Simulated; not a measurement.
**A Pb vacancy in perovskite CsPbBr3, 39 atoms, charge −2**

Wanted: path and barrier of the jump (PBEsol and HSE06).

Method: density functional theory, PAW datasets, plane waves.

## Step 1: The system as built

39 atoms (8 Cs, 7 Pb, 24 Br); a = 11.763 Å, b = 11.763 Å, c = 11.763 Å, α = 90.00°, β = 90.00°, γ = 90.00°. All atoms were shaken off their sites by about 0.02 Å along each axis. Defect site 1: (0.250, 0.250, 0.250).

The runs, in order: (2) PBEsol relaxation at the single k point (¼, ¼, ¼), on 1 × NVIDIA GB200 with 8 threads of Arm Neoverse-V2; (3) HSE06 single point at the single k point (¼, ¼, ¼), on 1 × NVIDIA GB200 with 8 threads of Arm Neoverse-V2; (4) PBEsol band at the single k point (¼, ¼, ¼), on 1 × NVIDIA GB200 with 8 threads of Arm Neoverse-V2.

## Step 2: Relaxation of the positions (PBEsol)

in.yaml reads:

```yaml
crystal:
  lattice:
    - [11.763330, 0.000000, 0.000000]
    - [0.000000, 11.763330, 0.000000]
    - [0.000000, 0.000000, 11.763330]
  atoms:
    - { symbol: Cs, position: [0.999926, 0.000154, 0.000533] }
    - { symbol: Cs, position: [0.002458, 0.000068, 0.501695] }
    - { symbol: Cs, position: [0.998124, 0.502425, 0.999274] }
    - { symbol: Cs, position: [0.998952, 0.498836, 0.499959] }
    - { symbol: Cs, position: [0.500453, 0.002765, 0.996362] }
    - { symbol: Cs, position: [0.500535, 0.999029, 0.500837] }
    - { symbol: Cs, position: [0.501291, 0.499342, 0.000065] }
    - { symbol: Cs, position: [0.501530, 0.497914, 0.498686] }
    - { symbol: Pb, position: [0.250518, 0.246558, 0.750979] }
    - { symbol: Pb, position: [0.249222, 0.752572, 0.248448] }
    - { symbol: Pb, position: [0.251935, 0.748271, 0.752601] }
    - { symbol: Pb, position: [0.749074, 0.248601, 0.248439] }
    - { symbol: Pb, position: [0.748918, 0.252573, 0.747751] }
    - { symbol: Pb, position: [0.752599, 0.750560, 0.249549] }
    - { symbol: Pb, position: [0.751036, 0.751035, 0.749208] }
    - { symbol: Br, position: [0.248491, 0.249346, 0.000551] }
    - { symbol: Br, position: [0.251826, 0.250636, 0.502734] }
    - { symbol: Br, position: [0.251187, 0.749936, 0.003082] }
    - { symbol: Br, position: [0.246228, 0.752105, 0.501737] }
    - { symbol: Br, position: [0.747323, 0.251625, 0.000945] }
    - { symbol: Br, position: [0.748170, 0.251051, 0.499101] }
    - { symbol: Br, position: [0.748413, 0.750999, 0.999691] }
    - { symbol: Br, position: [0.750825, 0.749750, 0.498708] }
    - { symbol: Br, position: [0.002074, 0.249943, 0.251251] }
    - { symbol: Br, position: [0.000962, 0.248599, 0.752577] }
    - { symbol: Br, position: [0.999409, 0.747267, 0.250349] }
    - { symbol: Br, position: [0.000253, 0.750971, 0.749802] }
    - { symbol: Br, position: [0.499650, 0.249093, 0.251018] }
    - { symbol: Br, position: [0.499078, 0.249768, 0.750449] }
    - { symbol: Br, position: [0.503614, 0.750296, 0.250636] }
    - { symbol: Br, position: [0.499578, 0.749128, 0.748926] }
    - { symbol: Br, position: [0.249762, 0.997665, 0.250035] }
    - { symbol: Br, position: [0.249515, 0.003171, 0.752042] }
    - { symbol: Br, position: [0.249614, 0.499605, 0.250009] }
    - { symbol: Br, position: [0.250026, 0.499892, 0.749473] }
    - { symbol: Br, position: [0.748310, 0.997445, 0.249029] }
    - { symbol: Br, position: [0.750418, 0.999126, 0.747532] }
    - { symbol: Br, position: [0.753401, 0.500504, 0.249070] }
    - { symbol: Br, position: [0.751229, 0.497318, 0.748854] }
  symmetry: { detect: false }
kpoints:
  mp_grid: { grid: [1, 1, 1], shift: [0.25, 0.25, 0.25] }
hamiltonian:
  xc: pbesol
total_charge: -2
scf:
  occupations: { method: fermi_dirac, width: 0.01 }
relax:
  f_tol: 0.03
  max_steps: 80
  escape_saddle: false
  adjacent_minimum: "off"
output:
  forces: true
  eigenvalues: true
  populations: true
  charged_corrections: { epsilon: 20 }
```

Launch:

```
$ dft run in.yaml --threads 8 --pin off --max-ram 118750MiB --runs-dir r --events-out ev --progress --plain --backend cuda --devices 0, --max-vram 170GiB
```

The log of the run:

```text
Pseudopotentials: kind: paw
Functional definition: PBEsol
  exchange = pbesol_x
  correlation = pbesol_c
Crystal: 39 atoms, lattice volume = 1627.762 Å³
Basis set: ecut = 420 eV, 31799 PW (Γ), exchange–correlation on 160×160×160 points (8 copies of the dense FFT grid, shifted against one another)
Bands: 209, of which v1, the nominal top of the filled ones, is band 170 counted from 1 (169 counted from 0)
Symmetry: 1 space group operations
k-points: 1
Non-local potential: Cs, projectors of the file, l = 0: 3, l = 1: 2, l = 2: 2, l = 3: 2
Non-local potential: Pb, projectors of the file, l = 0: 2, l = 1: 2, l = 2: 2, l = 3: 2
Non-local potential: Br, projectors of the file, l = 0: 2, l = 1: 2, l = 2: 2
PAW form: soft (Blöchl's): semilocal exchange-correlation on the pseudo side does not see the compensation charge
PAW frozen core: Cs, regenerated for the run's functional, and the local potential with it (the file was generated under x = pbe(κ = 0.804, μ = 0.2195149727645171), c = pbe(β = 0.06672455060314922))
PAW frozen core: Pb, regenerated for the run's functional, and the local potential with it (the file was generated under x = pbe(κ = 0.804, μ = 0.2195149727645171), c = pbe(β = 0.06672455060314922))
PAW frozen core: Br, regenerated for the run's functional, and the local potential with it (the file was generated under x = pbe(κ = 0.804, μ = 0.2195149727645171), c = pbe(β = 0.06672455060314922))
PAW one-centre angular grid: Cs, 194 points (default); XC on 64 Gauss nodes
PAW one-centre angular grid: Pb, 590 points (default); XC on 64 Gauss nodes
PAW one-centre angular grid: Br, 110 points (default); XC on 64 Gauss nodes
Initial density: superposition of atomic densities (neutral atoms scaled as one to the charged cell's electrons: chi_scale 0, normalization atom), corrected by the library's trained network
Initial wavefunctions: pseudopotential atomic-orbital guess
Functional: x = pbesol(κ = 0.804, μ = 0.12345679012345678), c = pbesol(β = 0.046)
SCF iter   1: F=—  HF=-192688.047797 eV  |F-HF|=—  |Δ(HF+E_count)|=         —  Δρ=6.19e-3  dr2=1.19e0  ethr=1.77e-3  ⟨swp⟩=8.0  Hψ=1025  notcnv=0  defer=18
preconditioner: auto → Resta (q_TF=auto, 2.102 Å⁻¹)  ε∞=2.8  [insulator: Δε(μ)=2.766 eV  Ē_g=12.327 eV  σ=0.010 eV  W_gap=1.00  n_scr=250 (ndim 8)  ℏωp=16.6 eV  f_vac=0.051  D(μ)=0.00/eV (n_scr^D=0)  ε∞_Penn≈2.8]
SCF iter   2: F=—  HF=-192687.673466 eV  |F-HF|=—  |Δ(HF+E_count)|=   3.74e-1  Δρ=2.08e-3  dr2=1.66e-1  ethr=3.49e-4  ⟨swp⟩=3.0  Hψ=421  notcnv=0  defer=30
SCF iter   3: F=—  HF=-192687.619080 eV  |F-HF|=—  |Δ(HF+E_count)|=   5.44e-2  Δρ=6.81e-4  dr2=1.59e-2  ethr=4.89e-5  ⟨swp⟩=3.0  Hψ=359  notcnv=0  defer=30
SCF iter   4: F=—  HF=-192687.619564 eV  |F-HF|=—  |Δ(HF+E_count)|=   4.84e-4  Δρ=2.04e-4  dr2=1.22e-3  ethr=4.67e-6  ⟨swp⟩=2.0  Hψ=358  notcnv=0  defer=30
SCF iter   5: F=—  HF=-192687.619835 eV  |F-HF|=—  |Δ(HF+E_count)|=   2.71e-4  Δρ=5.59e-5  dr2=7.49e-5  ethr=3.58e-7  ⟨swp⟩=2.0  Hψ=350  notcnv=0  defer=30
SCF iter   6: F=—  HF=-192687.619976 eV  |F-HF|=—  |Δ(HF+E_count)|=   1.42e-4  Δρ=1.56e-5  dr2=9.41e-6  ethr=6.62e-9  ⟨swp⟩=21.0  Hψ=1589  notcnv=0
SCF iter   7: F=-192687.619985 eV  HF=-192687.619983 eV  |F-HF|=1.56e-6  |Δ(HF+E_count)|=   7.08e-6  Δρ=5.31e-6  dr2=9.91e-7  ethr=2.77e-9  ⟨swp⟩=5.0  Hψ=771  notcnv=0
SCF 1 converged in 7 iterations: F = -192687.619985 eV  dr2 = 9.91e-7
relax step   1: F+E_penalty+E_count = -192687.61998504 eV  Δ(F+E_penalty+E_count) = +0.000e0 eV  max|allowed force component| = 4.700e-1 eV/Å  Δτ_max = 0.0000 Å  (7 SCF iters, dr2 threshold 2.25e-5 eV, accepted)
Initial density: handed on by an earlier stage of this run
Initial wavefunctions: those handed on with the density
iter 1 solved again at ethr=6.26e-5 eV; its pass at ethr=3.10e-3 eV (dr2=2.13e-1 eV) is discarded
SCF iter   1: F=—  HF=-192688.068761 eV  |F-HF|=—  |Δ(HF+E_count)|=         —  Δρ=2.44e-3  dr2=2.46e-1  ethr=6.26e-5  ⟨swp⟩=2.0  Hψ=682  notcnv=0  defer=30
preconditioner: auto → Resta (q_TF=auto, 2.102 Å⁻¹)  ε∞=2.8  [insulator: Δε(μ)=2.632 eV  Ē_g=12.443 eV  σ=0.010 eV  W_gap=1.00  n_scr=250 (ndim 8)  ℏωp=16.6 eV  f_vac=0.047  D(μ)=0.00/eV (n_scr^D=0)  ε∞_Penn≈2.8]
SCF iter   2: F=—  HF=-192688.000549 eV  |F-HF|=—  |Δ(HF+E_count)|=   6.82e-2  Δρ=1.01e-3  dr2=3.43e-2  ethr=6.26e-5  ⟨swp⟩=2.0  Hψ=288  notcnv=0  defer=30
SCF iter   3: F=—  HF=-192687.990781 eV  |F-HF|=—  |Δ(HF+E_count)|=   9.77e-3  Δρ=2.40e-4  dr2=1.33e-3  ethr=1.01e-5  ⟨swp⟩=2.0  Hψ=288  notcnv=0  defer=30
SCF iter   4: F=—  HF=-192687.990804 eV  |F-HF|=—  |Δ(HF+E_count)|=   2.35e-5  Δρ=5.22e-5  dr2=7.65e-5  ethr=3.91e-7  ⟨swp⟩=2.0  Hψ=279  notcnv=0  defer=30
SCF iter   5: F=-192687.990847 eV  HF=-192687.990843 eV  |F-HF|=4.12e-6  |Δ(HF+E_count)|=   3.81e-5  Δρ=1.67e-5  dr2=7.00e-6  ethr=4.06e-9  ⟨swp⟩=18.0  Hψ=1264  notcnv=0
SCF 2 converged in 5 iterations: F = -192687.990847 eV  dr2 = 7.00e-6
relax step   2: F+E_penalty+E_count = -192687.99084676 eV  Δ(F+E_penalty+E_count) = -3.709e-1 eV  max|allowed force component| = 1.663e-1 eV/Å  Δτ_max = 0.1257 Å  (5 SCF iters, dr2 threshold 1.38e-5 eV, accepted)
SCF iter   1: F=—  HF=-192688.548963 eV  |F-HF|=—  |Δ(HF+E_count)|=         —  Δρ=3.71e-3  dr2=6.46e-1  ethr=1.63e-3  ⟨swp⟩=5.0  Hψ=432  notcnv=0  defer=30
preconditioner: auto → Resta (q_TF=auto, 2.102 Å⁻¹)  ε∞=2.8  [insulator: Δε(μ)=3.022 eV  Ē_g=12.471 eV  σ=0.010 eV  W_gap=1.00  n_scr=250 (ndim 8)  ℏωp=16.6 eV  f_vac=0.054  D(μ)=0.00/eV (n_scr^D=0)  ε∞_Penn≈2.8]
SCF iter   2: F=—  HF=-192688.370713 eV  |F-HF|=—  |Δ(HF+E_count)|=   1.78e-1  Δρ=1.56e-3  dr2=9.62e-2  ethr=1.90e-4  ⟨swp⟩=2.0  Hψ=351  notcnv=0  defer=30
SCF iter   3: F=—  HF=-192688.342461 eV  |F-HF|=—  |Δ(HF+E_count)|=   2.83e-2  Δρ=3.55e-4  dr2=2.95e-3  ethr=2.83e-5  ⟨swp⟩=2.0  Hψ=288  notcnv=0  defer=30
[... from here the SCF cycle lines were not kept, up to the last twenty ...]
relax step   3: F+E_penalty+E_count = -192688.34266657 eV  Δ(F+E_penalty+E_count) = -3.518e-1 eV  max|allowed force component| = 1.074e-1 eV/Å  Δτ_max = 0.1937 Å  (7 SCF iters, dr2 threshold 1.73e-6 eV, accepted)
[... 1 line left out ...]
relax step   4: F+E_penalty+E_count = -192688.54664206 eV  Δ(F+E_penalty+E_count) = -2.040e-1 eV  max|allowed force component| = 5.753e-2 eV/Å  Δτ_max = 0.1950 Å  (7 SCF iters, dr2 threshold 1.44e-6 eV, accepted)
[... 1 line left out ...]
relax step   5: F+E_penalty+E_count = -192688.56569340 eV  Δ(F+E_penalty+E_count) = -1.905e-2 eV  max|allowed force component| = 2.233e-2 eV/Å  Δτ_max = 0.1070 Å  (6 SCF iters, dr2 threshold 9.49e-7 eV, accepted)
[... 1 line left out ...]
relax step   6: F+E_penalty+E_count = -192688.56569378 eV  Δ(F+E_penalty+E_count) = -3.711e-7 eV  max|allowed force component| = 2.231e-2 eV/Å  Δτ_max = 0.0000 Å  (3 SCF iters, accepted)
[... 4 lines left out ...]
relax step   7: F+E_penalty+E_count = -192688.56993007 eV  Δ(F+E_penalty+E_count) = -4.236e-3 eV  max|allowed force component| = 1.203e-2 eV/Å  Δτ_max = 0.0319 Å  (6 SCF iters, accepted)
[... 8 lines left out ...]
relax step   8: F+E_penalty+E_count = -192688.57311031 eV  Δ(F+E_penalty+E_count) = -3.180e-3 eV  max|allowed force component| = 1.570e-2 eV/Å  Δτ_max = 0.0264 Å  (6 SCF iters, accepted)
SCF iter   1: F=—  HF=-192688.579715 eV  |F-HF|=—  |Δ(HF+E_count)|=         —  Δρ=3.68e-4  dr2=2.65e-3  ethr=1.14e-5  ⟨swp⟩=5.0  Hψ=405  notcnv=0  defer=30
preconditioner: auto → Resta (q_TF=auto, 2.102 Å⁻¹)  ε∞=2.8  [insulator: Δε(μ)=3.154 eV  Ē_g=12.446 eV  σ=0.010 eV  W_gap=1.00  n_scr=250 (ndim 8)  ℏωp=16.6 eV  f_vac=0.075  D(μ)=0.00/eV (n_scr^D=0)  ε∞_Penn≈2.8]
SCF iter   2: F=—  HF=-192688.579247 eV  |F-HF|=—  |Δ(HF+E_count)|=   4.68e-4  Δρ=1.67e-4  dr2=4.82e-4  ethr=7.79e-7  ⟨swp⟩=2.0  Hψ=335  notcnv=0  defer=30
SCF iter   3: F=—  HF=-192688.578781 eV  |F-HF|=—  |Δ(HF+E_count)|=   4.65e-4  Δρ=3.60e-5  dr2=2.86e-5  ethr=1.42e-7  ⟨swp⟩=2.0  Hψ=281  notcnv=0  defer=30
SCF iter   4: F=—  HF=-192688.578785 eV  |F-HF|=—  |Δ(HF+E_count)|=   4.04e-6  Δρ=7.36e-6  dr2=1.97e-6  ethr=8.40e-9  ⟨swp⟩=2.0  Hψ=292  notcnv=0  defer=30
SCF iter   5: F=—  HF=-192688.578787 eV  |F-HF|=—  |Δ(HF+E_count)|=   1.26e-6  Δρ=2.75e-6  dr2=2.61e-7  ethr=5.80e-10  ⟨swp⟩=2.0  Hψ=341  notcnv=0  defer=30
SCF iter   6: F=-192688.578787 eV  HF=-192688.578787 eV  |F-HF|=1.05e-8  |Δ(HF+E_count)|=   1.54e-7  Δρ=7.30e-7  dr2=1.67e-8  ethr=2.94e-11  ⟨swp⟩=14.0  Hψ=1063  notcnv=0
SCF 9 converged in 6 iterations: F = -192688.578787 eV  dr2 = 1.67e-8
relax step   9: F+E_penalty+E_count = -192688.57878688 eV  Δ(F+E_penalty+E_count) = -5.677e-3 eV  max|allowed force component| = 2.206e-2 eV/Å  Δτ_max = 0.0321 Å  (6 SCF iters, accepted)
SCF converged after 6 iterations
Free energy (F): -192688.578787 eV
Harris-Foulkes:  -192688.578787 eV  (|F-HF|=1.05e-8)
Internal energy: -192688.578787 eV  (E = F + TS)
E sigma→0 (E₀):  -192688.578787 eV
Fermi energy:    4.009667 eV
--- Per-component energies (eV) ---
  E_band       = -1924.547017
  E_kinetic    = 6365.200532
  E_local      = -20259.089699  (includes V_loc(G=0)·N_el)
  E_nonlocal   = 4411.375566
  E_hartree    = 7391.285244
  E_xc         = -9211.611385
  E_vxc        = -4454.029917  (∫ρ·V_xc dr)
  E_paw        = -164508.945031  (= ΣΔE_a)
  E_vpaw       = -2770.573636  (= ΣTr[D̂ρ^β])
  E_aug_tail   = 0.000308  (compensation charges beyond the density's cutoff)
  E_ewald      = -16880.596906
  E_core_change = 3.802585  (= ΣΔE_core)
  E_smearing   = -0.000000  (= −TS)
  E_closure    = -0.000000  (closes the sum)
  E_deformation_potential = -18.441221  (in the stress; not in F)
  Σ components = -192688.578787   (vs F -192688.578787, Δ=0.00e0)
--- Forces (eV/Å), atoms counted from 1 ---
  atom   1  Cs     0.00833553     0.00513348     0.00168214
  atom   2  Cs     0.00438727    -0.00227349    -0.01000543
  atom   3  Cs     0.00341785    -0.00678363     0.00741683
  atom   4  Cs     0.00503477    -0.00683944     0.00055255
  atom   5  Cs    -0.00434740     0.00790267     0.00050972
  atom   6  Cs    -0.00130417     0.00615026    -0.00392569
  atom   7  Cs    -0.00317386     0.00104726     0.01128073
  atom   8  Cs    -0.00480819    -0.00526552    -0.00076542
  atom   9  Pb    -0.00060550     0.00321928    -0.00147696
  atom  10  Pb     0.00177630    -0.00252189     0.00334327
  atom  11  Pb    -0.00116179    -0.00083222    -0.00269198
  atom  12  Pb     0.00087164    -0.00013375     0.00124823
  atom  13  Pb     0.00214617     0.00075297     0.00007023
  atom  14  Pb    -0.00125695     0.00076700     0.00147815
  atom  15  Pb     0.00097725    -0.00061193    -0.00148802
  atom  16  Br     0.00069871     0.00728093     0.00147223
  atom  17  Br    -0.00029877    -0.00600862     0.00194624
  atom  18  Br     0.01958846    -0.00992706    -0.00247416
  atom  19  Br    -0.01980777     0.01041459     0.00148283
  atom  20  Br     0.00297620    -0.00417278    -0.00304703
  atom  21  Br    -0.00402867     0.00292730     0.00138429
  atom  22  Br    -0.02206148     0.00123475    -0.00244034
  atom  23  Br     0.02140349    -0.00296106     0.00273432
  atom  24  Br    -0.00202302     0.00095876    -0.00013882
  atom  25  Br    -0.00302530    -0.00707979    -0.00084000
  atom  26  Br    -0.00173728     0.00621602    -0.02016801
  atom  27  Br    -0.00509806     0.00985310     0.02135936
  atom  28  Br     0.00047852     0.00069460    -0.00446555
  atom  29  Br     0.00098427     0.00734706    -0.00004636
  atom  30  Br     0.00150978    -0.00821905     0.01881261
  atom  31  Br     0.00520376    -0.00909755    -0.02008339
  atom  32  Br     0.00394121     0.00085359    -0.00417735
  atom  33  Br     0.00926134    -0.00277364     0.01289953
  atom  34  Br    -0.00530343     0.00164654     0.00052316
  atom  35  Br    -0.01066500     0.00093690    -0.01280477
  atom  36  Br    -0.00453026    -0.00235999     0.00557969
  atom  37  Br    -0.01206260    -0.00343117    -0.00252700
  atom  38  Br     0.00499161     0.00173039    -0.00567230
  atom  39  Br     0.00933211     0.00422289     0.00349633
  max |Σ_I F_I| component: 3.38e-5 eV/Å
--- Charged-cell corrections in eV (Makov–Payne, q = -2.000 e, ε = 20.000) ---
  F (periodic)     = -192688.578787  (uncorrected; the corrections below are reported, never added to it)
  E_corr1          = +0.347317  (monopole, q²α_M/2εL)
  F Makov-Payne    = -192688.231470  (F + E_corr1; no measured alignment; for a localised charge, not one spread in a band: unchecked)
--- Band table (eV) ---
  k-point 0: bands = [... 158 lower levels ..., "1.6418", "1.6496", "1.6524", "1.6753", "1.6815", "1.6922", "1.8858", "1.8914", "2.0371", "2.3917", "2.3950", "2.4342", "5.5883", "5.5971", "5.7423", "5.8065", "5.8704", "5.8914", "6.1168", "6.1193", "6.1336", "6.5725", "6.7288", "7.0906", ... 27 higher levels ...]
--- Relaxed structure (9 steps of the walk, 9 accepted, 0 SCFs on fresh bases) ---
  F+E_penalty+E_count = -192688.57878688 eV   max|allowed force component| = 2.206e-2 eV/Å
  atoms:
    - { symbol: Cs, position: [1.030996043824303, 0.028130843450715298, 0.02705280877985533] }
    - { symbol: Cs, position: [0.028796898296461457, 0.023359492144871482, 0.4721597664002837] }
[... 13 atoms left out ...]
    - { symbol: Br, position: [0.2509822265877558, 0.25359805808675623, 0.0012502807150349326] }
    - { symbol: Br, position: [0.24927817103717986, 0.24706018422348602, 0.4992009858948004] }
[... 6 atoms left out ...]
    - { symbol: Br, position: [0.0012902221580820181, 0.24937387087069326, 0.2518119794862705] }
[... 3 atoms left out ...]
    - { symbol: Br, position: [0.49916046911574874, 0.2490843500049938, 0.24869573014529797] }
[... 3 atoms left out ...]
    - { symbol: Br, position: [0.25323436819061707, 1.000849348900108, 0.2495024349108745] }
[... 1 atom left out ...]
    - { symbol: Br, position: [0.24876896557446224, 0.49878838659130564, 0.25122517474776085] }
[... 5 atoms left out; the next input holds them all, rounded ...]
--- Löwdin populations: 39 sites ---
  site symbol       q [e]
     0     Cs      8.2549
     1     Cs      8.2550
     2     Cs      8.2547
     3     Cs      8.2549
     4     Cs      8.2552
     5     Cs      8.2551
     6     Cs      8.2550
     7     Cs      8.2553
     8     Pb     13.5553
     9     Pb     13.5549
    10     Pb     13.5375
    11     Pb     13.5555
    12     Pb     13.5382
    13     Pb     13.5377
    14     Pb     13.5215
    15     Br      7.5161
    16     Br      7.5157
    17     Br      7.3838
    18     Br      7.3841
    19     Br      7.3835
    20     Br      7.3837
    21     Br      7.3824
    22     Br      7.3822
    23     Br      7.5161
    24     Br      7.3835
    25     Br      7.3847
    26     Br      7.3824
    27     Br      7.5158
    28     Br      7.3836
    29     Br      7.3832
    30     Br      7.3821
    31     Br      7.5153
    32     Br      7.3843
    33     Br      7.5163
    34     Br      7.3833
    35     Br      7.3827
    36     Br      7.3819
    37     Br      7.3842
    38     Br      7.3819
  spilling = 0.003430 (of n_electrons = 340.000000)
```

Run time: 5.3 s. Hardware: 1 × NVIDIA GB200 with 8 threads of Arm Neoverse-V2, shared host; peak host memory 1.9 GiB.

Recorded steps of the relaxation:

```
accepted step  energy change (eV)  largest force component (eV/Å)  SCF cycles
            1               0.000                           0.470           7
            2              -0.371                           0.166           5
            3              -0.723                           0.107           7
            4              -0.927                           0.058           7
            5              -0.946                           0.022           6
            6              -0.946                           0.022           3
            7              -0.950                           0.012           6
            8              -0.953                           0.016           6
            9              -0.959                           0.022           6
```

Largest shifts, less the median shift:

```
atom  shift (Å)      dx      dy      dz
 Cs1      0.590   0.374   0.335   0.310
 Cs3      0.579   0.334  -0.333   0.336
 Cs8      0.557  -0.330  -0.325  -0.310
 Cs2      0.549   0.318   0.280  -0.349
 Cs4      0.548   0.334  -0.299  -0.316
 Cs6      0.546  -0.287   0.339  -0.318
 Cs5      0.545  -0.310   0.312   0.322
 Cs7      0.537  -0.305  -0.280   0.342
```

Neighbours of the vacant site, before and after:

```
atom  before (Å)  after (Å)  own shift (Å)
Br24       2.916      2.926          0.013
Br16       2.934      2.926          0.059
Br34       2.936      2.927          0.020
Br28       2.937      2.931          0.028
Br32       2.968      2.931          0.056
Br17       2.973      2.932          0.066
```

Spacing of the frontier levels at the single k point (¼, ¼, ¼): 3.15 eV (2.434 to 5.588 eV).

(Continued in part 2 of 2.)
